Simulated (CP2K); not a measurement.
# SiH3O3 (SMILES O[Si](O)O): PM6

What is the vertical ionisation energy of SiH3O3 at PM6? 

The results are computed with CP2K 2026.2.

2 further runs of the same task are left out: 1 that didn't finish, 1 set aside as unsound or not needed.

### 1 The structure to begin with

SiH3O3: 7 atoms, total charge 0, spin state doublet. SMILES: `O[Si](O)O`. Geometry: relaxed at PBE0-D4/def2-TZVP. This is one conformer, not always the lowest.

Bond lengths: O1–Si2 1.648 Å, Si2–O3 1.637 Å, Si2–O4 1.642 Å, O1–H5 0.959 Å, O3–H6 0.961 Å, O4–H7 0.959 Å. Angles: O1–Si2–O3 114.2°, O1–Si2–O4 106.2°, O3–Si2–O4 106.3°, Si2–O1–H5 117.0°, Si2–O3–H6 116.2°, Si2–O4–H7 116.5°.

### 2 Energy and forces at PM6

molecule.inp reads:

```
&GLOBAL
    PROJECT_NAME molecule
    RUN_TYPE ENERGY_FORCE
    PRINT_LEVEL MEDIUM
&END
&FORCE_EVAL
    METHOD Quickstep
    &DFT
        MULTIPLICITY 2
        UKS T
        &QS
            METHOD PM6
            EPS_DEFAULT 1.0E-10
            &SE
                &COULOMB
                    CUTOFF [angstrom] 50
                    RC_RANGE [angstrom] 0
                &END
                &EXCHANGE
                    CUTOFF [angstrom] 50
                    RC_RANGE [angstrom] 0
                &END
            &END
        &END
        &POISSON
            PERIODIC NONE
            POISSON_SOLVER ANALYTIC
        &END
        &SCF
            SCF_GUESS ATOMIC
            EPS_SCF 1.0E-07
            MAX_SCF 100
            ADDED_MOS 8
            &DIAGONALIZATION
                ALGORITHM STANDARD
            &END
            &MIXING
                METHOD DIRECT_P_MIXING
                ALPHA 0.4
            &END
        &END
        &PRINT
            &MOMENTS
                PERIODIC F
                REFERENCE COM
                MAX_MOMENT 1
            &END
            &MO ON
                ENERGIES T
                OCCUPATION_NUMBERS T
                NDIGITS 6
                &EACH
                    QS_SCF 0
                &END
                ADD_LAST NUMERIC
            &END
            &HIRSHFELD OFF
            &END
        &END
    &END
    &SUBSYS
        &CELL
            ABC 19.3 18 19.4
            PERIODIC NONE
        &END
        &COORD
            O     -1.063800     1.054700     0.036100
            Si    -0.335000    -0.422100    -0.018100
            O      0.492000    -0.811700     1.340300
            O      0.775900    -0.339900    -1.225000
            H     -1.837900     1.138500     0.595900
            H      1.450300    -0.764600     1.282500
            H      0.518500     0.145200    -2.011700
        &END
        &TOPOLOGY
            &CENTER_COORDINATES
            &END
        &END
    &END
    &PRINT
        &FORCES ON
        &END
    &END
&END
```

On the command line:

```sh
$ OMP_NUM_THREADS=1 cp2k.psmp molecule.inp > molecule.out
```

The log of the run, shortened:

```text
CP2K| version string:                                       CP2K version 2026.2
[...]
 GLOBAL| Method name                                                        CP2K
[...]
 GLOBAL| Run type                                                   ENERGY_FORCE
[...]
                             - Atoms:                                          7
[...]
                             - Spherical basis functions:                     24
[...]
 Number of electrons:                                                         13
[...]
     1 P_Mix/Diag. 0.40E+00    0.0     0.45041844       -31.0522768357 -3.11E+01
[...]
    23 DIIS/Diag.  0.95E-07    0.0     0.00000010       -36.3886022474 -2.84E-13
  *** SCF run converged in    23 steps ***
  Core-core repulsion energy [eV]:                           1374.65643893890319
  Core Hamiltonian energy [eV]:                             -1688.75284205224898
  Two-electron integral energy [eV]:                        -1352.17564128914660
  Electronic energy [eV]:                                   -2364.84066269682216
  Total energy [eV]:                                         -990.18422375791897
  Atomic reference energy [eV]:                               982.77726696562297
  Heat of formation [kcal/mol]:                              -170.80849493067760
[...]
 SE_DIPOLE| Moment [Debye]          0.70284697      -0.56110736       0.51284401
 SE_DIPOLE| Derivative [a.u.]       0.00000000       0.00000000       0.00000000
 ENERGY| Total FORCE_EVAL ( QS ) energy [hartree]            -36.388602247413715
 FORCES| Atomic forces [hartree/bohr]
 FORCES|   Atom     x               y               z               |f|
 FORCES|      1 -1.10828200E-02 -1.82375313E-02  2.00776417E-03   2.14351945E-02
 FORCES|      2  1.47513945E-02  1.47881018E-02  6.14613675E-03   2.17730704E-02
 FORCES|      3 -7.64281125E-04 -3.21301133E-03 -8.30761258E-03   8.94002205E-03
 FORCES|      4 -1.42025834E-02 -2.70058373E-03 -4.80722355E-03   1.52353511E-02
 FORCES|      5 -3.55178409E-03  1.28382866E-02  1.24448512E-03   1.33785468E-02
 FORCES|      6  4.75287129E-03 -4.34958511E-03  1.26051786E-02   1.41562426E-02
 FORCES|      7  1.00972027E-02  8.74323026E-04 -8.88872854E-03   1.34806320E-02
 FORCES| Sum    -8.67361738E-17  2.35922393E-16  1.52655666E-15
 FORCES| Total atomic force                                       1.54711272E-15
[...]
```

It took 0.46 s on 1 thread of Arm Neoverse N1, shared host; peak memory 0.14 GiB.

### 3 The singlet cation at the same level

molecule.inp reads:

```
&GLOBAL
  PROJECT_NAME molecule
  RUN_TYPE ENERGY_FORCE
  PRINT_LEVEL MEDIUM
&END

&FORCE_EVAL
  METHOD Quickstep
  &DFT
    CHARGE 1
    MULTIPLICITY 1
    ! Quickstep
    &QS
      METHOD PM6
      EPS_DEFAULT 1.0E-10
      &SE
        &COULOMB
          CUTOFF [angstrom] 50
          RC_RANGE [angstrom] 0
        &END
        &EXCHANGE
          CUTOFF [angstrom] 50
          RC_RANGE [angstrom] 0
        &END
      &END
    &END
    &POISSON
      PERIODIC NONE
      POISSON_SOLVER ANALYTIC
    &END
    ! SCF settings
    &SCF
      SCF_GUESS ATOMIC
      EPS_SCF 1.0E-07
      MAX_SCF 80
      &DIAGONALIZATION
        ALGORITHM STANDARD
      &END
      &MIXING
        METHOD DIRECT_P_MIXING
        ALPHA 0.4
      &END
    &END
    ! extra output
    &PRINT
      &MOMENTS
        PERIODIC F
        REFERENCE COM
        MAX_MOMENT 1
      &END
      &MO ON
        ENERGIES T
        OCCUPATION_NUMBERS T
        NDIGITS 6
        &EACH
          QS_SCF 0
        &END
        ADD_LAST NUMERIC
      &END
      &HIRSHFELD OFF
      &END
    &END
  &END
  ! structure
  &SUBSYS
    ! vacuum box
    &CELL
      ABC [angstrom] 19.3 18 19.4
      PERIODIC NONE
    &END
    &COORD
      O     -1.063800     1.054700     0.036100
      Si    -0.335000    -0.422100    -0.018100
      O      0.492000    -0.811700     1.340300
      O      0.775900    -0.339900    -1.225000
      H     -1.837900     1.138500     0.595900
      H      1.450300    -0.764600     1.282500
      H      0.518500     0.145200    -2.011700
    &END
    &TOPOLOGY
      &CENTER_COORDINATES
      &END
    &END
  &END
  &PRINT
    &FORCES ON
    &END
  &END
&END
```

On the command line:

```sh
$ OMP_NUM_THREADS=1 cp2k.psmp -i molecule.inp > molecule.out 2>&1
```

The log of the run, shortened:

```text
CP2K| version string:                                       CP2K version 2026.2
[...]
 GLOBAL| Method name                                                        CP2K
[...]
 GLOBAL| Run type                                                   ENERGY_FORCE
[...]
                             - Atoms:                                          7
[...]
                             - Spherical basis functions:                     24
[...]
 Number of electrons:                                                         24
[...]
     1 P_Mix/Diag. 0.40E+00    0.0     0.73760057       -30.6097445322 -3.06E+01
[...]
    16 DIIS/Diag.  0.10E-06    0.0     0.00000009       -36.1173380377 -8.46E-12
  *** SCF run converged in    16 steps ***
  Core-core repulsion energy [eV]:                           1374.65643893890319
  Core Hamiltonian energy [eV]:                             -1658.15761916813494
  Two-electron integral energy [eV]:                        -1398.60313798193965
  Electronic energy [eV]:                                   -2357.45918815910454
  Total energy [eV]:                                         -982.80274922020158
  Atomic reference energy [eV]:                               982.77726696562297
  Heat of formation [kcal/mol]:                                -0.58763479713372
[...]
 SE_DIPOLE| Moment [Debye]          2.90459685       1.70642182       1.07353574
 SE_DIPOLE| Derivative [a.u.]       0.00000000       0.00000000       0.00000000
 ENERGY| Total FORCE_EVAL ( QS ) energy [hartree]            -36.117338037675943
 FORCES| Atomic forces [hartree/bohr]
 FORCES|   Atom     x               y               z               |f|
 FORCES|      1  2.00020922E-03 -4.19401874E-02 -3.19867119E-03   4.21095198E-02
 FORCES|      2  3.70737100E-02  2.61851081E-02  4.48397874E-03   4.56094938E-02
 FORCES|      3 -2.30348429E-02  2.93429475E-03 -2.61902887E-02   3.50020756E-02
 FORCES|      4 -3.14726058E-02 -9.54191422E-03  2.19856232E-02   3.95593310E-02
 FORCES|      5 -9.05548197E-03  1.81733500E-02  7.52640261E-03   2.16545409E-02
 FORCES|      6  1.48260353E-02 -3.26496447E-03  1.22435990E-02   1.95032570E-02
 FORCES|      7  9.66297620E-03  7.45431333E-03 -1.68506436E-02   2.08058666E-02
 FORCES| Sum     3.15719673E-16  2.77555756E-16 -5.20417043E-17
 FORCES| Total atomic force                                       4.23585232E-16
[...]
```

It took 0.4 s on 1 thread of Arm Neoverse N1, shared host; peak memory 0.14 GiB.

### 4 Outcome

Level: PM6.

| quantity | value |
| --- | --- |
| doublet SiH3O3: total energy | -36.38860 Eh |
| doublet SiH3O3: dipole moment | 1.04 D |
| doublet SiH3O3: HOMO energy (highest over α and β) | -7.47 eV |
| doublet SiH3O3: LUMO energy (lowest over α and β) | -1.39 eV |
| doublet SiH3O3: heat of formation at this unrelaxed shape | -170.8 kcal/mol |
| doublet SiH3O3: largest force on an atom | 1.120 eV/Å |
| singlet cation: total energy | -36.11734 Eh |
| singlet cation: HOMO energy | -17.68 eV |
| singlet cation: heat of formation at this unrelaxed shape | -0.6 kcal/mol |
| singlet cation: largest force on an atom | 2.345 eV/Å |
| vertical ionisation energy (to the singlet cation) | 7.381 eV |

**Reading.** The vertical ionisation energy comes to 7.38 eV (712 kJ/mol). The largest force (doublet SiH3O3) is 1.12 eV/Å: the shape isn't a stationary point for this species at this level. Only the singlet of the ionised species was computed; a triplet could lie lower.
